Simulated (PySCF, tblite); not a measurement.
# C₆H₁₀BrN₃: geometry, infrared bands and NMR shifts

Aim: predict the infrared bands and NMR shifts of C₆H₁₀BrN₃ (`CCCn1nnc(C)c1Br`).

Computed with tblite 0.8.0 and PySCF 2.14.0, with density-fitted response routines of our own, on a single molecule in the gas phase. Atoms are numbered from 0 throughout.

**1. The molecule as given**

20 atoms, charge 0, multiplicity 1; geometry from: force field or distance geometry start.

Bonds of the start (Å): C0–C1 1.49, C1–C2 1.50, C2–N3 1.45, N3–N4 1.31, N4–N5 1.32, N5–C6 1.33, C6–C7 1.49, C6–C8 1.38, C8–Br9 1.91, C8–N3 1.38, C0–H10 1.11, C0–H11 1.10, C0–H12 1.14, C1–H13 1.12, C1–H14 1.12, C2–H15 1.12, C2–H16 1.12, C7–H17 1.11, C7–H18 1.11, C7–H19 1.11.

**2. Geometry optimisation with GFN2-xTB**

Job settings and geometry (Å):

```
{"job": {"kind": "relax", "xc": "GFN2-xTB", "basis": "xTB"}, "charge": 0, "multiplicity": 1}
C     -2.567300     0.356500    -1.094400
C     -2.129000    -0.677000    -0.121200
C     -1.199700    -0.193200     0.958100
N      0.033300     0.390200     0.468500
N      0.319300     1.631100     0.160200
N      1.573900     1.733800    -0.242000
C      2.095600     0.516100    -0.161900
C      3.489600     0.118600    -0.488600
C      1.153900    -0.388100     0.295100
Br     1.325900    -2.264100     0.604600
H     -2.710100     1.365600    -0.659400
H     -1.935800     0.466200    -1.983800
H     -3.612400     0.060100    -1.423700
H     -3.037900    -1.090200     0.380000
H     -1.612600    -1.537900    -0.608100
H     -1.788400     0.517300     1.595900
H     -0.958600    -1.078800     1.600700
H      3.988100    -0.192300     0.457800
H      3.506000    -0.700100    -1.242400
H      4.061000     0.976900    -0.908200
```

Run with:

```bash
$ OMP_NUM_THREADS=1 python probes_run.py task.json out
```

The driver reads the jobs from task.json and runs them one after another.

The log of the run:

```text
step      E/eV     max force
  0    -837.41299    2.414
  1    -837.65818    0.672
  2    -837.70920    0.635
  3    -837.75154    0.454
  4    -837.77853    0.310
  5    -837.79571    0.461
  6    -837.80943    0.428
  7    -837.82098    0.260
  8    -837.82950    0.191
  9    -837.83624    0.208
 10    -837.84343    0.222
 11    -837.85311    0.248
 12    -837.86422    0.254
 13    -837.87273    0.168
 14    -837.87797    0.157
 15    -837.88273    0.213
 16    -837.88791    0.181
 17    -837.89245    0.173
 18    -837.89587    0.131
 19    -837.89831    0.111
 20    -837.90033    0.125
 21    -837.90223    0.097
 22    -837.90374    0.090
 23    -837.90493    0.078
 24    -837.90608    0.081
 25    -837.90728    0.093
 26    -837.90858    0.095
 27    -837.91013    0.096
 28    -837.91215    0.120
 29    -837.91482    0.105
 30    -837.91798    0.111
 31    -837.92113    0.118
 32    -837.92404    0.134
 33    -837.92689    0.136
 34    -837.92947    0.136
 35    -837.93134    0.084
 36    -837.93252    0.079
 37    -837.93354    0.101
 38    -837.93476    0.095
 39    -837.93712    0.071
 40    -837.93838    0.089
 41    -837.93996    0.076
 42    -837.94101    0.073
 43    -837.94219    0.072
 44    -837.94309    0.070
 45    -837.94381    0.070
 46    -837.94441    0.058
 47    -837.94492    0.047
 48    -837.94539    0.048
 49    -837.94574    0.042
 50    -837.94603    0.039
 51    -837.94627    0.033
 52    -837.94650    0.036
 53    -837.94676    0.037
 54    -837.94708    0.044
 55    -837.94740    0.046
 56    -837.94772    0.053
 57    -837.94809    0.059
 58    -837.94856    0.059
 59    -837.94916    0.059
 60    -837.94980    0.053
 61    -837.95041    0.060
 62    -837.95102    0.061
 63    -837.95163    0.054
 64    -837.95212    0.045
 65    -837.95245    0.047
 66    -837.95272    0.033
 67    -837.95298    0.041
 68    -837.95321    0.047
 69    -837.95340    0.039
 70    -837.95353    0.026
 71    -837.95364    0.026
 72    -837.95373    0.023
 73    -837.95380    0.018
 74    -837.95386    0.014
 75    -837.95391    0.017
 76    -837.95396    0.018
 77    -837.95400    0.015
 78    -837.95403    0.014
 79    -837.95406    0.014
 80    -837.95411    0.018
 81    -837.95416    0.019
 82    -837.95419    0.014
 83    -837.95421    0.010
 84    -837.95422    0.009
```

Relaxation path: (not every step is listed)

| step | energy from step 0 (eV) | largest force (eV/Å) |
| --- | --- | --- |
| 0 | 0.0000 | 2.4141 |
| 1 | -0.2452 | 0.6722 |
| 2 | -0.2962 | 0.6349 |
| 3 | -0.3385 | 0.4536 |
| 4 | -0.3655 | 0.3100 |
| 5 | -0.3827 | 0.4614 |
| 6 | -0.3964 | 0.4280 |
| 7 | -0.4080 | 0.2596 |
| 8 | -0.4165 | 0.1913 |
| 15 | -0.4697 | 0.2134 |
| 22 | -0.4907 | 0.0895 |
| 29 | -0.5018 | 0.1049 |
| 36 | -0.5195 | 0.0789 |
| 43 | -0.5292 | 0.0715 |
| 50 | -0.5330 | 0.0388 |
| 57 | -0.5351 | 0.0590 |
| 64 | -0.5391 | 0.0453 |
| 71 | -0.5406 | 0.0257 |
| 78 | -0.5410 | 0.0142 |
| 79 | -0.5411 | 0.0137 |
| 80 | -0.5411 | 0.0181 |
| 81 | -0.5412 | 0.0191 |
| 82 | -0.5412 | 0.0141 |
| 83 | -0.5412 | 0.0103 |
| 84 | -0.5412 | 0.0086 |

Distances of close pairs at the start and the end, largest changes first:

| bond | before (Å) | after (Å) | change (Å) |
| --- | --- | --- | --- |
| C0–H12 | 1.135 | 1.087 | -0.048 |
| N4–N5 | 1.321 | 1.283 | -0.038 |
| C8–Br9 | 1.909 | 1.871 | -0.038 |
| C0–C1 | 1.486 | 1.523 | +0.037 |
| C2–H15 | 1.122 | 1.092 | -0.030 |
| C1–C2 | 1.504 | 1.532 | +0.028 |
| C7–H19 | 1.113 | 1.086 | -0.027 |
| C2–H16 | 1.120 | 1.094 | -0.026 |

The final coordinates are the input of the step that follows.

**3. Vibrational analysis with GFN2-xTB**

Job settings and geometry (Å):

```
{"job": {"kind": "ir", "xc": "GFN2-xTB", "basis": "xTB"}, "charge": 0, "multiplicity": 1}
C     -2.466272     0.367914    -1.103028
C     -2.126413    -0.706446    -0.078366
C     -1.266188    -0.150546     1.061060
N      0.021682     0.271739     0.586078
N      0.286366     1.531616     0.282532
N      1.487815     1.617956    -0.159836
C      2.065027     0.403481    -0.167188
C      3.453855     0.145821    -0.616139
C      1.115109    -0.482560     0.314979
Br     1.176654    -2.330649     0.603338
H     -3.050116     1.161046    -0.642796
H     -1.563227     0.811906    -1.515443
H     -3.043539    -0.058698    -1.918862
H     -3.043075    -1.110168     0.354094
H     -1.596664    -1.529408    -0.563387
H     -1.741776     0.731573     1.494486
H     -1.123692    -0.908835     1.836756
H      4.073409    -0.165506     0.224551
H      3.471748    -0.646025    -1.363699
H      3.864147     1.056468    -1.041862
```

The log of the run:

```text
mode    cm-1     km/mol
  1     -13.2      0.26
  2      35.8      0.01
  3      70.3      0.51
  4     101.3      1.17
  5     138.4      2.81
  6     167.7      5.96
  7     200.7      0.28
  8     238.6      2.76
  9     279.5      1.16
 10     332.1      0.87
 11     375.0     15.07
 12     421.6      1.03
 13     459.0      0.24
 14     610.6      0.19
 15     634.0      0.47
 16     683.3      0.19
 17     774.2      1.81
 18     839.9     14.06
 19     902.6      1.86
 20     934.2      4.33
 21    1002.4      1.40
 22    1039.5      5.04
 23    1046.4     13.63
 24    1082.0     18.00
 25    1088.4     21.82
 26    1103.2     10.98
 27    1119.0      1.49
 28    1194.0      6.66
 29    1247.2      0.97
 30    1287.1     60.92
 31    1299.0     18.61
 32    1322.5      4.65
 33    1338.2      0.96
 34    1384.6     14.83
 35    1401.8     21.48
 36    1423.4      7.83
 37    1428.2     16.86
 38    1436.3      9.54
 39    1463.6      9.27
 40    1469.6      4.44
 41    1483.5      1.14
 42    1497.9      3.51
 43    1499.1      4.44
 44    1537.0     13.60
 45    2959.1     19.85
 46    2979.8     19.55
 47    2996.6     21.32
 48    2998.9     20.70
 49    3004.3     14.93
 50    3018.0     15.51
 51    3042.7     36.73
 52    3047.5     28.75
 53    3051.7     20.08
 54    3066.5      6.80
```

The strongest bands and the atoms that carry them (share of the mass-weighted mode):

| cm⁻¹ | km/mol | atoms |
| --- | --- | --- |
| 1088 | 21.8 | N4 15 %, H16 14 %, C1 13 %, H12 12 % |
| 1287 | 60.9 | N4 36 %, N5 30 %, N3 13 % |
| 1402 | 21.5 | H19 20 %, H17 17 %, C7 17 %, H18 17 % |
| 2997 | 21.3 | H13 65 %, H15 25 % |
| 2999 | 20.7 | H15 57 %, H14 19 %, H13 16 % |
| 3043 | 36.7 | H11 64 %, H10 24 % |
| 3048 | 28.8 | H10 55 %, H12 22 %, H11 15 % |
| 3052 | 20.1 | H12 70 %, H10 14 %, H11 13 % |

**4. Nuclear shieldings: PBE0/pcSseg-1**

Same as in step 3 but for these lines:

```diff
@@ -1,2 +1,2 @@
-{"job": {"kind": "ir", "xc": "GFN2-xTB", "basis": "xTB"}, "charge": 0, "multiplicity": 1}
+{"job": {"kind": "nmr", "xc": "PBE0", "basis": "pcSseg-1"}, "charge": 0, "multiplicity": 1}
 C     -2.466272     0.367914    -1.103028
```

With the program's defaults for keys left out, this is: GIAO PBE0/pcSseg-1 NMR shielding, non-relativistic, gas phase.

The log of the run:

```text
coarse grid: 78496 points
cycle   1  E = -2971.8742832851  dE =  5.179e-01  |g| = 8.713e-01  |ddm| = 4.378e+00
cycle   2  E = -2971.7698574587  dE =  1.044e-01  |g| = 9.534e-01  |ddm| = 1.376e+00
cycle   3  E = -2971.9172483913  dE = -1.474e-01  |g| = 4.086e-01  |ddm| = 1.183e+00
cycle   4  E = -2971.9523248931  dE = -3.508e-02  |g| = 8.937e-02  |ddm| = 3.947e-01
cycle   5  E = -2971.9538658295  dE = -1.541e-03  |g| = 1.860e-02  |ddm| = 8.639e-02
cycle   6  E = -2971.9539372531  dE = -7.142e-05  |g| = 6.916e-03  |ddm| = 1.834e-02
cycle   7  E = -2971.9539456715  dE = -8.418e-06  |g| = 1.622e-03  |ddm| = 6.370e-03
final grid: 167024 points
cycle   8  E = -2971.9540043662  dE =  6.403e-07  |g| = 2.406e-03  |ddm| = 4.619e-03
cycle   9  E = -2971.9540019306  dE =  2.436e-06  |g| = 4.006e-03  |ddm| = 5.673e-03
cycle  10  E = -2971.9540056917  dE = -3.761e-06  |g| = 5.394e-04  |ddm| = 3.697e-03
cycle  11  E = -2971.9540057536  dE = -6.188e-08  |g| = 6.800e-05  |ddm| = 4.450e-04
cycle  12  E = -2971.9540057544  dE = -7.913e-10  |g| = 1.006e-05  |ddm| = 5.335e-05
converged SCF energy = -2971.9540057544

GIAO shielding tensors (ppm)
atom      isotropic    diamagn.    paramagn.     s11        s22        s33       span
  0 C      173.899     247.488     -73.589    161.022    174.778    185.897     24.875
  1 C      159.472     248.715     -89.244    151.228    156.138    171.049     19.822
  2 C      135.269     246.519    -111.250    113.677    135.056    157.074     43.397
  3 N       -5.642     334.318    -339.960   -161.540     33.213    111.401    272.940
  4 N     -136.052     318.886    -454.938   -379.866   -133.861    105.571    485.437
  5 N     -115.960     330.830    -446.790   -345.783   -169.372    167.275    513.058
  6 C       39.416     261.254    -221.838    -31.900     33.238    116.909    148.809
  7 C      173.739     245.336     -71.597    163.947    167.558    189.712     25.764
  8 C       56.698     253.434    -196.736    -12.790     85.244     97.640    110.430
  9 Br    2236.200    3122.879    -886.679   1674.080   2219.353   2815.168   1141.088
 10 H       30.837      29.459       1.378     26.934     27.769     37.808     10.874
 11 H       30.847      31.974      -1.128     24.758     32.860     34.922     10.164
 12 H       30.760      28.296       2.464     25.749     27.760     38.770     13.022
 13 H       30.139      29.662       0.477     24.891     28.524     37.001     12.110
 14 H       29.830      32.182      -2.352     23.461     31.027     35.001     11.540
 15 H       27.397      31.161      -3.764     23.486     25.848     32.856      9.370
 16 H       27.203      30.995      -3.792     22.235     28.665     30.709      8.474
 17 H       29.309      26.694       2.616     24.268     27.979     35.681     11.413
 18 H       29.341      28.194       1.146     24.024     29.239     34.759     10.736
 19 H       28.853      26.567       2.286     23.658     27.116     35.784     12.126
```

Wall time 61 s (1 thread of Arm Neoverse V1, shared host); peak memory 1 GiB.

The references, computed at this level on geometries of the same kind, shield at (ppm): 1H TMS 31.72, 13C TMS 186.9, 15N NH3 267.7, 79Br HBr 2622. Their shielding less the atom's gives the shift. The references are single molecules in the gas phase, so shifts against H2O, NH3, PH3, H3PO4 or CFCl3 are not on the usual liquid scales and can be off by tens of ppm. Atoms listed in one row are averaged.

| atoms | environment | σ (ppm) | δ (ppm) | δ scaled to CDCl3 |
| --- | --- | --- | --- | --- |
| C6 | substituted aromatic carbon next to a ring nitrogen | 39.4 | 147.5 | 142.1 |
| C8 | aromatic carbon bearing bromine | 56.7 | 130.2 | 110.3 |
| C2 | sp3 CH2 bonded to N | 135.3 | 51.7 | 48.5 |
| C1 | sp3 CH2 | 159.5 | 27.5 | 24.9 |
| C7 | methyl carbon on an aromatic ring | 173.7 | 13.2 | 11.0 |
| C0 | methyl carbon | 173.9 | 13.0 | 10.8 |
| H15, H16 | hydrogen on an sp3 CH2 bonded to N | 27.30 | 4.42 | 4.27 |
| H17, H18, H19 | hydrogen on a methyl carbon on an aromatic ring | 29.17 | 2.55 | 2.51 |
| H13, H14 | hydrogen on an sp3 CH2 | 29.98 | 1.73 | 1.74 |
| H10, H11, H12 | hydrogen on a methyl carbon | 30.81 | 0.90 | 0.96 |
| N4 | pyridine-type nitrogen of an azole | -136.1 | 403.8 | – |
| N5 | pyridine-type nitrogen of an azole | -116.0 | 383.7 | – |
| N3 | pyrrole-type ring nitrogen | -5.6 | 273.4 | – |
| Br9 | bromine bonded to C | 2236 | 386 | – |

The scaled column applies a straight-line fit of computed shieldings to shifts measured in CDCl3, with any fitted terms for Cl, Br or S neighbours (root-mean-square error 0.16 ppm for H, 1.9 ppm for C).

The run also stored atomic charges by several schemes (e):

| atoms | Mulliken | IAO | Hirshfeld | ESP fit |
| --- | --- | --- | --- | --- |
| C0 | -0.28 | -0.42 | -0.12 | -0.50 |
| C1 | -0.28 | -0.25 | -0.07 | 0.38 |
| C2 | 0.05 | -0.16 | -0.01 | -0.35 |
| N3 | -0.49 | 0.04 | 0.04 | 0.68 |
| N4 | -0.01 | -0.12 | -0.07 | -0.37 |
| N5 | -0.27 | -0.20 | -0.14 | -0.37 |
| C6 | -0.04 | 0.05 | 0.01 | 0.67 |
| C7 | -0.13 | -0.44 | -0.12 | -0.63 |
| C8 | 0.23 | -0.09 | 0.00 | -0.57 |
| Br9 | -0.07 | 0.06 | 0.04 | 0.07 |

Mayer bond orders: C0–C1 1.05, C1–C2 1.03, C2–N3 0.88, N3–N4 1.20, N4–N5 1.45, N5–C6 1.36, C6–C7 1.07, C6–C8 1.35, C8–Br9 1.04, C8–N3 1.06.

Ring of atoms N3, N4, N5, C6, C8: NICS(0) -11.3, NICS(1) -12.2, NICS(1)zz -29.3 ppm (means of both faces).

**5. Outcome**

```
                                                              quantity                                     value
                             strongest single infrared mode (GFN2-xTB)                      1287 cm⁻¹, 61 km/mol
                                          zero-point energy (GFN2-xTB)                             99.4 kcal/mol
                                13C shifts against TMS (PBE0/pcSseg-1)  147.5, 130.2, 51.7, 27.5, 13.2, 13.0 ppm
1H shifts against TMS (PBE0/pcSseg-1, means over atoms taken as alike)                4.42, 2.55, 1.73, 0.90 ppm
                                15N shifts against NH3 (PBE0/pcSseg-1)                   403.8, 383.7, 273.4 ppm
                               79Br shifts against HBr (PBE0/pcSseg-1)                                   386 ppm
```

In words: Relaxing lowered the energy by 0.541 eV in 84 steps; the close pair that moved most is C0–H12, from 1.135 to 1.087 Å. The lowest mode is slightly imaginary (13i cm⁻¹), a soft motion within the noise of the Hessian, so the minimum is not strictly shown. The strongest single mode, at 1287 cm⁻¹, is carried by N4, N5, N3. GFN2-xTB is a fitted tight-binding method: band positions and strengths are rough. Its intensities can rank the bands wrongly. C8 stands next to heavy halogen, whose spin-orbit shielding this run leaves out, so the computed shift lies too far downfield, most of all for carbon beside Br or I. H15, H16 (mean) (hydrogen on an sp3 CH2 bonded to N) lies farthest downfield among hydrogen, at 4.42 ppm; its carbon carries N, hence the downfield position. At PBE0/pcSseg-1: The widest tensor belongs to Br9: span 1141 ppm, with a paramagnetic part of -887 ppm. NICS(1)zz of -29 ppm above the planar ring from N3 marks a diatropic (aromatic) ring current. Spin-orbit coupling is left out, which matters for shieldings and couplings at and beside the heavy atoms.
